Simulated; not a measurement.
# BiTeBr: the cost of one run

Program: an electronic-structure code. Level of theory: DFT PBE+D3(BJ), scalar-relativistic, plane waves, PAW. These are calculated values, not measurements.

4 further runs of the same task are left out: 4 set aside as unsound or not needed.

## (1) The structure to begin with

The structure is trigonal, space group P3m1 (No. 156). The conventional cell has a = 4.275 Å, b = 4.275 Å, c = 6.486 Å, α = 90.00°, β = 90.00°, γ = 120.00°. Bi (site symmetry 3m) is surrounded by 3 Te at 3.03 Å and 3 Br at 3.11 Å. Around Te (site symmetry 3m) lie 3 Bi at 3.03 Å. Around Br (site symmetry 3m) lie 3 Bi at 3.11 Å.

Structure file:

```
Bi Te Br
1.0
     4.27493    0.00000    0.00000
    -2.13747    3.70220    0.00000
     0.00000    0.00000    6.48585
Bi Te Br
1 1 1
Direct
  0.00000 0.00000 0.00695
  0.33333 0.66667 0.27695
  0.66667 0.33333 0.71610
```

It goes back to an entry of the Materials Project.

It is the result of an earlier relaxation at this level (volume 34.22 Å³/atom; gap on the mesh: 1.11 eV).

## (4) Setting up the map

Atoms count from 1 in the order of the input.

The upper layer of a bilayer is slid over the lower one; relaxed at each slide: the heights of all atoms; the origin of the map has Te6 above Te3.

- slide of the upper layer along the first cell vector, from Te6 above Te3: 9 values from 0.000 to 0.889, periodic
- slide of the upper layer along the second cell vector, from Te6 above Te3: 9 values from 0.000 to 0.889, periodic

Relaxed at each point: the heights of all atoms. Points are written as (first, second).

The two vectors of the plane (Å): (4.272, 0.000, 0.000); (-2.136, 3.700, 0.000).

(The set-up runs are not shown.)

## (5) Grid point (2/9, 4/9) of the map's two axes

File input.yaml:

```yaml
crystal:
  lattice:
    - [4.2723399201, 0.0, 0.0]
    - [-2.1361699601, 3.6999549044, 0.0]
    - [0.0, 0.0, 24.7172374305]
  atoms:
    - { symbol: Br, position: [0.6666666667, 0.3333333333, 0.1820591809] }
    - { symbol: Bi, position: [0.0, 0.0, 0.2563785552] }
    - { symbol: Te, position: [0.3333333333, 0.6666666667, 0.3281622634] }
    - { symbol: Br, position: [0.8888888889, 0.7777777778, 0.6140408896] }
    - { symbol: Bi, position: [0.2222222222, 0.4444444444, 0.5397276439] }
    - { symbol: Te, position: [0.5555555556, 1.1111111111, 0.4679419427] }
basis:
  ecutwfc: 420
kpoints:
  mp_grid: { grid: [6, 6, 1] }
hamiltonian:
  xc: pbe
  dispersion: d3bj
scf:
  occupations: { method: gaussian, width: 0.05 }
output:
  forces: true
  eigenvalues: true
relax:
  adjacent_minimum: "off"
  f_tol: 0.003
  max_steps: 20
  constraints: [{ site: 0 }, { sites: [1, 2, 3, 4, 5], fix: xy }]
efield:
  axis: 3
  dipole_correction: true
  ramp_width: 0.04
```

Launch:

```sh
$ dft run input.yaml --threads 1 --pin off --max-ram 3072MiB --backend cpu --events-out ev --progress --plain --runs-dir out
```

Q: Estimate wall time and peak memory on 1 thread of Intel Xeon Platinum 8175M at 2.50GHz (Skylake/Cascade Lake), shared host.

About 99 s, with a peak of 0.69 GiB.
